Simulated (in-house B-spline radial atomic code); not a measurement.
# Es³⁺: density, ELF and screening along the radius

Aim: the shell structure of Es³⁺ in the radial density, the electron localisation function and the screened nuclear charge, under several settings.

Method: several methods, spin-polarised, as named in each step; spherical all-electron atom at the radial basis limit. Code: in-house B-spline radial atomic code version 1.

### 1 The system

```
element       : einsteinium (Z = 99)
charge        : +3
electrons     : 96
configuration : [Rn] 5f10
nucleus       : point (non-relativistic runs) or finite (X2C runs)
```

Outer shells as boxes (Hund's rule):

[Rn] 5f10
```
[Rn] core
5f [↑↓][↑↓][↑↓][↑ ][↑ ][↑ ][↑ ]
```

Where spins are not typed, each open shell is filled with up spins first.

### 2 LDA (VWN5), X2C

Input settings:

```ini
Z = 99
electrons = 96.0
configuration = [Rn] 5f10
hamiltonian = x2c
method = lda,vwn
spin_polarised = True
nucleus = fermi
rms_radius = 5.850476623640732
mass_number = 252
atomic_mass = 252.082979173
speed_of_light = 137.035999084
```

Launch:

```sh
$ python run_scf.py task.json out
```

The settings of every run stand in task.json; they run in order.

From the run's result record (rounded, not every field):

```text
{
  "status": "converged",
  "scf [iteration, energy, orbital gradient]": [
    [1, -33794.1091586, 1.97],
    [2, -33806.3155674, 0.832],
    [3, -33820.321628, 0.188],
    [4, -33821.0209528, 0.0548],
    [5, -33821.0932215, 0.0332],
    [6, -33821.1093048, 0.0044],
    [7, -33821.1092828, 0.00305],
    [8, -33821.1096272, 0.000468],
    [9, -33821.1096342, 1.05e-05],
    [10, -33821.1096342, 2.43e-07]
  ],
  "energy [hartree]": {"total": -33821.1096342, "kinetic": 43270.26965, "nuclear": -88990.0184384, "coulomb": 12438.360739, "xc": -539.721584786},
  "orbitals [hartree, bohr; first row names the columns]": [
    ["name", "occ", "eps", "<r>", "<r^2>", "<1/r>", "r_max"],
    ["1s up", 1.0, -5078.846, 0.01122, 0.00018488, 166.66, 0.0059556],
    ["1s down", 1.0, -5078.8461, 0.01122, 0.00018488, 166.66, 0.0059556],
    ["2s up", 1.0, -977.74059, 0.050071, 0.003049, 40.406, 0.042762],
    ["2s down", 1.0, -977.7393, 0.050071, 0.003049, 40.406, 0.042761],
    ["2p up", 3.0, -798.7975, 0.04776, 0.0028189, 27.414, 0.036566],
    ["2p down", 3.0, -798.79629, 0.04776, 0.0028189, 27.414, 0.036566],
    ["3s up", 1.0, -253.40347, 0.13155, 0.019981, 14.037, 0.12255],
    ["3s down", 1.0, -253.38299, 0.13154, 0.01998, 14.038, 0.12255],
    ["3p up", 3.0, -204.34041, 0.13679, 0.021846, 10.663, 0.12625],
    ["3p down", 3.0, -204.31915, 0.13679, 0.021845, 10.663, 0.12624],
    ["3d up", 5.0, -162.8077, 0.12613, 0.018595, 9.4953, 0.10398],
    ["3d down", 5.0, -162.79018, 0.12612, 0.018593, 9.4958, 0.10397],
    ["4s up", 1.0, -68.005013, 0.28417, 0.091359, 5.8769, 0.27209],
    ["4s down", 1.0, -67.990072, 0.28418, 0.09136, 5.8763, 0.27211],
    ["4p up", 3.0, -51.910932, 0.3077, 0.10769, 4.7128, 0.29268],
    ["4p down", 3.0, -51.89698, 0.30768, 0.10768, 4.7127, 0.29269],
    ["4d up", 5.0, -36.305016, 0.31998, 0.11781, 4.1595, 0.2967],
    ["4d down", 5.0, -36.289676, 0.31994, 0.11777, 4.1598, 0.29672],
    ["5s up", 1.0, -16.441087, 0.57865, 0.37467, 2.6171, 0.55445],
    ["5s down", 1.0, -16.37811, 0.57798, 0.37382, 2.6217, 0.55402],
    ["5p up", 3.0, -11.242746, 0.65188, 0.47734, 2.1361, 0.61675],
    ["5p down", 3.0, -11.166251, 0.65105, 0.47618, 2.14, 0.6161],
    ["4f up", 7.0, -20.944203, 0.31047, 0.11204, 3.8022, 0.25357],
    ["4f down", 7.0, -20.922887, 0.31039, 0.11196, 3.8026, 0.25362],
    ["5d up", 5.0, -5.9624913, 0.75781, 0.65226, 1.7651, 0.69205],
    ["5d down", 5.0, -5.8755005, 0.75708, 0.65131, 1.7679, 0.69103],
    ["6s up", 1.0, -3.2194376, 1.2626, 1.7802, 1.0848, 1.1591],
    ["6s down", 1.0, -3.1457834, 1.2694, 1.8001, 1.0776, 1.1617],
    ["6p up", 3.0, -1.9683281, 1.559, 2.727, 0.83446, 1.3904],
    ["6p down", 3.0, -1.9149376, 1.5745, 2.7828, 0.82468, 1.3986],
    ["5f up", 7.0, -1.283983, 1.0873, 1.4262, 1.2187, 0.84366],
    ["5f down", 3.0, -1.2016237, 1.1026, 1.4762, 1.2077, 0.84359]
  ],
  "sum_r [bohr^k]": {"-1": 955.5147, "1": 48.2055, "2": 48.60383},
  "radius_at_0.001 [bohr]": 3.328,
  "radius_enclosing_fraction [bohr]": {"0.5": 0.3177, "0.9": 1.213, "0.99": 2.242},
  "slater [hartree]": {
    "F0(6p up,6p up)": 0.57717,
    "F2(6p up,6p up)": 0.31598,
    "F0(6p up,6p down)": 0.57438,
    "F2(6p up,6p down)": 0.3144,
    "F0(6p up,5f up)": 0.65557,
    "F2(6p up,5f up)": 0.28656,
    "G2(6p up,5f up)": 0.18321,
    "G4(6p up,5f up)": 0.13607,
    "F0(6p up,5f down)": 0.65296,
    "F2(6p up,5f down)": 0.28633,
    "F0(6p down,6p down)": 0.57163,
    "F2(6p down,6p down)": 0.31289,
    "F0(6p down,5f up)": 0.65102,
    "F2(6p down,5f up)": 0.28322,
    "F0(6p down,5f down)": 0.64845,
    "F2(6p down,5f down)": 0.28305,
    "G2(6p down,5f down)": 0.18319,
    "G4(6p down,5f down)": 0.13536,
    "F0(5f up,5f up)": 0.83744,
    "F2(5f up,5f up)": 0.41532,
    "F4(5f up,5f up)": 0.27116,
    "F6(5f up,5f up)": 0.1991,
    "F0(5f up,5f down)": 0.83229,
    "F2(5f up,5f down)": 0.41161,
    "F4(5f up,5f down)": 0.2684,
    "F6(5f up,5f down)": 0.19697,
    "F0(5f down,5f down)": 0.8272,
    "F2(5f down,5f down)": 0.40799,
    "F4(5f down,5f down)": 0.26572,
    "F6(5f down,5f down)": 0.19489
  }
}
```

Wall time 0.24 s (1 thread, shared host).

radius_at_0.001 is where the density falls to 0.001 electrons per bohr³.

Fields along the radius, from the same record (one point in 2):

```
r (bohr)  4πr²n (1/bohr)        ELF  screened charge r·V (e)  reduced gradient s  4πr²(n↑−n↓)
 0.00274           124.6     0.9980                    96.58              0.7585   -0.0001417
 0.00423           151.9     0.9922                    95.41              0.7378   -0.0001579
 0.00654           159.9     0.9532                    93.75              0.7706   -0.0001458
  0.0101           142.4     0.6881                    91.44              0.7989   -0.0001408
  0.0156           127.1     0.3184                    88.20              0.5753   -0.0003138
  0.0241           160.4     0.5260                    83.69              0.2874   -0.0009412
  0.0372           199.5     0.7460                    77.67              0.3855    -0.001517
  0.0574           163.0     0.4153                    70.06              0.4551      0.01043
  0.0887           179.8     0.5482                    60.55              0.1969       0.1412
   0.137           165.4     0.5927                    49.62              0.4269       0.6858
   0.212           130.1     0.4409                    37.89              0.1610        1.195
   0.327           116.2     0.6607                    26.59              0.4337       0.1931
   0.505           51.23     0.3582                    17.45              0.3052        1.133
   0.779           39.40     0.5837                    9.985              0.4278        4.296
    1.20           18.04     0.4713                    5.383              0.5114        2.984
    1.86           5.793     0.4942                    3.384              0.9965       0.6364
    2.87          0.4930    0.06069                    3.018               3.258      0.03679
    4.43        0.005753  0.0001464                    3.000               19.12    0.0004217
```

### 3 PBE, X2C

The settings differ from step 2 so:

```diff
@@ -4,3 +4,3 @@
 hamiltonian = x2c
-method = lda,vwn
+method = pbe,pbe
 spin_polarised = True
```

From the record:

```text
{
  "status": "converged",
  "iterations": 10,
  "energy [hartree]": {"total": -33840.4457476, "kinetic": 43323.2136914, "nuclear": -89044.4352254, "coulomb": 12440.0363936, "xc": -559.260607145},
  "orbitals [hartree, bohr; first row names the columns]": [
    ["name", "occ", "eps", "<r>"],
    ["1s up", 1.0, -5083.4589, 0.011209],
    ["1s down", 1.0, -5083.459, 0.011209],
    ["2s up", 1.0, -978.57182, 0.050033],
    ["2s down", 1.0, -978.57117, 0.050033],
    ["2p up", 3.0, -798.9497, 0.047749],
    ["2p down", 3.0, -798.94905, 0.047749],
    ["3s up", 1.0, -253.62631, 0.13144],
    ["3s down", 1.0, -253.60535, 0.13144],
    ["3p up", 3.0, -204.37627, 0.13674],
    ["3p down", 3.0, -204.3542, 0.13674],
    ["3d up", 5.0, -162.79364, 0.12611],
    ["3d down", 5.0, -162.77606, 0.1261],
    ["4s up", 1.0, -68.094474, 0.28394],
    ["4s down", 1.0, -68.081424, 0.28396],
    ["4p up", 3.0, -51.942454, 0.30746],
    ["4p down", 3.0, -51.931616, 0.30746],
    ["4d up", 5.0, -36.303384, 0.31979],
    ["4d down", 5.0, -36.291327, 0.31976],
    ["5s up", 1.0, -16.432406, 0.57909],
    ["5s down", 1.0, -16.370113, 0.57828],
    ["5p up", 3.0, -11.240174, 0.65226],
    ["5p down", 3.0, -11.161379, 0.65122],
    ["4f up", 7.0, -20.923143, 0.31038],
    ["4f down", 7.0, -20.903469, 0.31033],
    ["5d up", 5.0, -5.9601008, 0.75794],
    ["5d down", 5.0, -5.8679153, 0.75697],
    ["6s up", 1.0, -3.2080407, 1.2629],
    ["6s down", 1.0, -3.129, 1.2704],
    ["6p up", 3.0, -1.9571845, 1.5585],
    ["6p down", 3.0, -1.9007121, 1.5749],
    ["5f up", 7.0, -1.2767745, 1.0864],
    ["5f down", 3.0, -1.1881434, 1.1029]
  ],
  "sum_r [bohr^k]": {"-1": 956.2217, "1": 48.19777, "2": 48.58784}
}
```

Wall time 0.26 s (1 thread, shared host).

Fields along the radius, from the same record (one point in 4):

```
r (bohr)  4πr²n (1/bohr)      ELF  screened charge r·V (e)  reduced gradient s  4πr²(n↑−n↓)
 0.00274           124.8   0.9980                    96.57              0.7589   -0.0001339
 0.00654           160.0   0.9531                    93.75              0.7711   -0.0001502
  0.0156           127.0   0.3178                    88.20              0.5751   -0.0003942
  0.0372           199.5   0.7462                    77.66              0.3858    -0.001835
  0.0887           179.9   0.5486                    60.55              0.1965       0.1398
   0.212           130.1   0.4408                    37.89              0.1600        1.196
   0.505           51.12   0.3570                    17.45              0.3039        1.119
    1.20           18.04   0.4709                    5.380              0.5102        2.995
    2.87          0.4926  0.06079                    3.018               3.229      0.03490
```

### 4 Hartree-Fock, X2C

The settings differ from step 3 so:

```diff
@@ -4,3 +4,3 @@
 hamiltonian = x2c
-method = pbe,pbe
+method = hf
 spin_polarised = True
```

From the record:

```text
{
  "status": "converged",
  "iterations": 12,
  "energy [hartree]": {"total": -33829.936251, "kinetic": 43291.2070059, "nuclear": -89015.5678157, "coulomb": 12442.4725907, "exact_exchange": -548.048031869},
  "orbitals [hartree, bohr; first row names the columns]": [
    ["name", "occ", "eps", "<r>"],
    ["1s up", 1.0, -5120.2369, 0.011204],
    ["1s down", 1.0, -5120.237, 0.011204],
    ["2s up", 1.0, -992.8154, 0.050001],
    ["2s down", 1.0, -992.81461, 0.05],
    ["2p up", 3.0, -810.61805, 0.047755],
    ["2p down", 3.0, -810.61723, 0.047755],
    ["3s up", 1.0, -260.7145, 0.13129],
    ["3s down", 1.0, -260.67408, 0.13128],
    ["3p up", 3.0, -210.27226, 0.13665],
    ["3p down", 3.0, -210.22467, 0.13664],
    ["3d up", 5.0, -167.51022, 0.12621],
    ["3d down", 5.0, -167.45797, 0.12619],
    ["4s up", 1.0, -71.800509, 0.28371],
    ["4s down", 1.0, -71.776728, 0.28374],
    ["4p up", 3.0, -55.06976, 0.30655],
    ["4p down", 3.0, -55.048945, 0.30654],
    ["4d up", 5.0, -38.680521, 0.31876],
    ["4d down", 5.0, -38.65567, 0.31867],
    ["5s up", 1.0, -17.953941, 0.58361],
    ["5s down", 1.0, -17.809944, 0.58173],
    ["5p up", 3.0, -12.531363, 0.65552],
    ["5p down", 3.0, -12.332078, 0.65282],
    ["4f up", 7.0, -22.495576, 0.30947],
    ["4f down", 7.0, -22.431817, 0.30981],
    ["5d up", 5.0, -6.8290827, 0.76303],
    ["5d down", 5.0, -6.5289221, 0.75927],
    ["6s up", 1.0, -3.6790103, 1.2798],
    ["6s down", 1.0, -3.5345129, 1.2948],
    ["6p up", 3.0, -2.2206229, 1.5525],
    ["6p down", 3.0, -2.1214674, 1.583],
    ["5f up", 7.0, -1.5956077, 1.0672],
    ["5f down", 3.0, -1.4407907, 1.0929]
  ],
  "sum_r [bohr^k]": {"-1": 955.808, "1": 48.11432, "2": 48.27992}
}
```

Wall time 0.46 s (1 thread, shared host).

The record's radial tables, every 4th point:

```
r (bohr)  4πr²n (1/bohr)      ELF  screened charge r·V (e)  reduced gradient s  4πr²(n↑−n↓)
 0.00275           125.0   0.9980                    96.57              0.7574     -0.00002
 0.00655           160.1   0.9532                    93.74              0.7709     -0.00002
  0.0156           127.0   0.3171                    88.20              0.5755   -0.0002353
  0.0373           199.6   0.7467                    77.62              0.3869    -0.005538
  0.0890           180.3   0.5525                    60.46              0.1961       0.1342
   0.212           130.0   0.4397                    37.88              0.1582        1.234
   0.507           50.66   0.3553                    17.36              0.2980        1.127
    1.21           17.80   0.4734                    5.291              0.5156        3.038
    2.89          0.4462  0.06347                    3.015               3.435     0.006674
```

### 5 PBEsol, X2C

The settings differ from step 4 so:

```diff
@@ -4,3 +4,3 @@
 hamiltonian = x2c
-method = hf
+method = pbesol
 spin_polarised = True
```

From the record:

```text
{
  "status": "converged",
  "iterations": 10,
  "energy [hartree]": {"total": -33831.4531947, "kinetic": 43301.8392585, "nuclear": -89022.2561593, "coulomb": 12439.1376004, "xc": -550.173894312},
  "orbitals [hartree, bohr; first row names the columns]": [
    ["name", "occ", "eps", "<r>"],
    ["1s up", 1.0, -5081.4811, 0.011213],
    ["1s down", 1.0, -5081.4811, 0.011213],
    ["2s up", 1.0, -978.21397, 0.050048],
    ["2s down", 1.0, -978.21306, 0.050048],
    ["2p up", 3.0, -798.84354, 0.047755],
    ["2p down", 3.0, -798.84267, 0.047755],
    ["3s up", 1.0, -253.52804, 0.13149],
    ["3s down", 1.0, -253.50725, 0.13148],
    ["3p up", 3.0, -204.34742, 0.13677],
    ["3p down", 3.0, -204.32563, 0.13676],
    ["3d up", 5.0, -162.78731, 0.12612],
    ["3d down", 5.0, -162.76973, 0.12612],
    ["4s up", 1.0, -68.053042, 0.28404],
    ["4s down", 1.0, -68.039258, 0.28405],
    ["4p up", 3.0, -51.922764, 0.30756],
    ["4p down", 3.0, -51.910706, 0.30756],
    ["4d up", 5.0, -36.297886, 0.31987],
    ["4d down", 5.0, -36.284524, 0.31984],
    ["5s up", 1.0, -16.431681, 0.57893],
    ["5s down", 1.0, -16.369083, 0.57817],
    ["5p up", 3.0, -11.236855, 0.65215],
    ["5p down", 3.0, -11.158921, 0.65118],
    ["4f up", 7.0, -20.926389, 0.31042],
    ["4f down", 7.0, -20.90603, 0.31036],
    ["5d up", 5.0, -5.9573456, 0.75797],
    ["5d down", 5.0, -5.8670164, 0.75707],
    ["6s up", 1.0, -3.2107973, 1.2629],
    ["6s down", 1.0, -3.1332225, 1.2701],
    ["6p up", 3.0, -1.9597311, 1.5575],
    ["6p down", 3.0, -1.9039211, 1.5735],
    ["5f up", 7.0, -1.2770091, 1.0866],
    ["5f down", 3.0, -1.1903896, 1.1025]
  ],
  "sum_r [bohr^k]": {"-1": 955.9403, "1": 48.19338, "2": 48.5554}
}
```

Run time: 0.25 s. Hardware: 1 thread, shared host.

Fields along the radius, from the same record (one point in 4):

```
r (bohr)  4πr²n (1/bohr)      ELF  screened charge r·V (e)  reduced gradient s  4πr²(n↑−n↓)
 0.00274           124.7   0.9980                    96.57              0.7588   -0.0001328
 0.00654           160.0   0.9532                    93.75              0.7709   -0.0001456
  0.0156           127.0   0.3180                    88.20              0.5752   -0.0003659
  0.0372           199.5   0.7461                    77.67              0.3857    -0.001740
  0.0887           179.9   0.5484                    60.55              0.1967       0.1401
   0.212           130.1   0.4408                    37.89              0.1604        1.195
   0.504           51.20   0.3552                    17.49              0.3064        1.108
    1.20           18.05   0.4712                    5.379              0.5103        2.993
    2.87          0.4859  0.05966                    3.018               3.271      0.03530
```

### 6 LDA (PW92), X2C

The settings differ from step 5 so:

```diff
@@ -4,3 +4,3 @@
 hamiltonian = x2c
-method = pbesol
+method = lda,pw
 spin_polarised = True
```

From the record:

```text
{
  "status": "converged",
  "iterations": 10,
  "energy [hartree]": {"total": -33821.0688966, "kinetic": 43270.2718836, "nuclear": -88989.9994013, "coulomb": 12438.3390879, "xc": -539.68046688},
  "orbitals [hartree, bohr; first row names the columns]": [
    ["name", "occ", "eps", "<r>"],
    ["1s up", 1.0, -5078.8461, 0.01122],
    ["1s down", 1.0, -5078.8462, 0.01122],
    ["2s up", 1.0, -977.74056, 0.050071],
    ["2s down", 1.0, -977.73927, 0.050071],
    ["2p up", 3.0, -798.79747, 0.04776],
    ["2p down", 3.0, -798.79626, 0.04776],
    ["3s up", 1.0, -253.40335, 0.13155],
    ["3s down", 1.0, -253.38287, 0.13154],
    ["3p up", 3.0, -204.34029, 0.13679],
    ["3p down", 3.0, -204.31902, 0.13679],
    ["3d up", 5.0, -162.80758, 0.12613],
    ["3d down", 5.0, -162.79006, 0.12612],
    ["4s up", 1.0, -68.00482, 0.28417],
    ["4s down", 1.0, -67.989874, 0.28418],
    ["4p up", 3.0, -51.91073, 0.3077],
    ["4p down", 3.0, -51.896775, 0.30768],
    ["4d up", 5.0, -36.30481, 0.31998],
    ["4d down", 5.0, -36.289466, 0.31994],
    ["5s up", 1.0, -16.440822, 0.57865],
    ["5s down", 1.0, -16.377837, 0.57798],
    ["5p up", 3.0, -11.242471, 0.65188],
    ["5p down", 3.0, -11.165974, 0.65105],
    ["4f up", 7.0, -20.943998, 0.31046],
    ["4f down", 7.0, -20.922676, 0.31039],
    ["5d up", 5.0, -5.9622012, 0.7578],
    ["5d down", 5.0, -5.8752232, 0.75708],
    ["6s up", 1.0, -3.2191101, 1.2627],
    ["6s down", 1.0, -3.1455554, 1.2694],
    ["6p up", 3.0, -1.9680266, 1.559],
    ["6p down", 3.0, -1.9147688, 1.5745],
    ["5f up", 7.0, -1.2836756, 1.0873],
    ["5f down", 3.0, -1.2013814, 1.1027]
  ],
  "sum_r [bohr^k]": {"-1": 955.5145, "1": 48.20617, "2": 48.6064}
}
```

Run time: 0.24 s. Hardware: 1 thread, shared host.

Fields along the radius, from the same record (one point in 4):

```
r (bohr)  4πr²n (1/bohr)      ELF  screened charge r·V (e)  reduced gradient s  4πr²(n↑−n↓)
 0.00274           124.6   0.9980                    96.58              0.7585   -0.0001406
 0.00654           159.9   0.9532                    93.75              0.7706   -0.0001443
  0.0156           127.1   0.3184                    88.20              0.5753   -0.0003096
  0.0372           199.5   0.7460                    77.67              0.3855    -0.001509
  0.0887           179.8   0.5482                    60.55              0.1969       0.1412
   0.212           130.1   0.4409                    37.89              0.1610        1.196
   0.505           51.23   0.3582                    17.45              0.3052        1.133
    1.20           18.04   0.4713                    5.383              0.5114        2.984
    2.87          0.4932  0.06072                    3.018               3.257      0.03677
```

### 7 Results

| run | total energy (hartree) | highest level (eV) | radius holding 50 / 90 / 99 % (bohr) | radius at n = 0.001 (bohr) | ELF minima on the full grid (bohr) |
| --- | --- | --- | --- | --- | --- |
| LDA (VWN5), X2C | -33821.1096 | -32.698 | 0.318 / 1.21 / 2.24 | 3.33 | 0.016, 0.071, 0.17, 0.51, 0.97 |
| PBE, X2C | -33840.4457 | -32.331 | 0.318 / 1.21 / 2.24 | 3.33 | 0.016, 0.071, 0.17, 0.51, 0.97 |
| Hartree-Fock, X2C | -33829.9363 | -39.206 | 0.317 / 1.21 / 2.23 | 3.31 | 0.016, 0.072, 0.17, 0.51, 0.97 |
| PBEsol, X2C | -33831.4532 | -32.392 | 0.318 / 1.21 / 2.24 | 3.33 | 0.016, 0.071, 0.17, 0.50, 0.97 |
| LDA (PW92), X2C | -33821.0689 | -32.691 | 0.318 / 1.21 / 2.24 | 3.33 | 0.016, 0.071, 0.17, 0.51, 0.97 |

In the first run ELF has 5 minima on the grid, which mark the borders between shells. On the record's full grid the screened charge (r times the electrostatic potential) falls from 98.8 near the nucleus to 3.00 at 5.5 bohr; far out it tends to the net charge, 3. The grid is coarse (about 24 % a step), so the places of minima are rough. For X2C runs ELF uses the non-relativistic kinetic energy density, and the fields carry no picture-change correction.
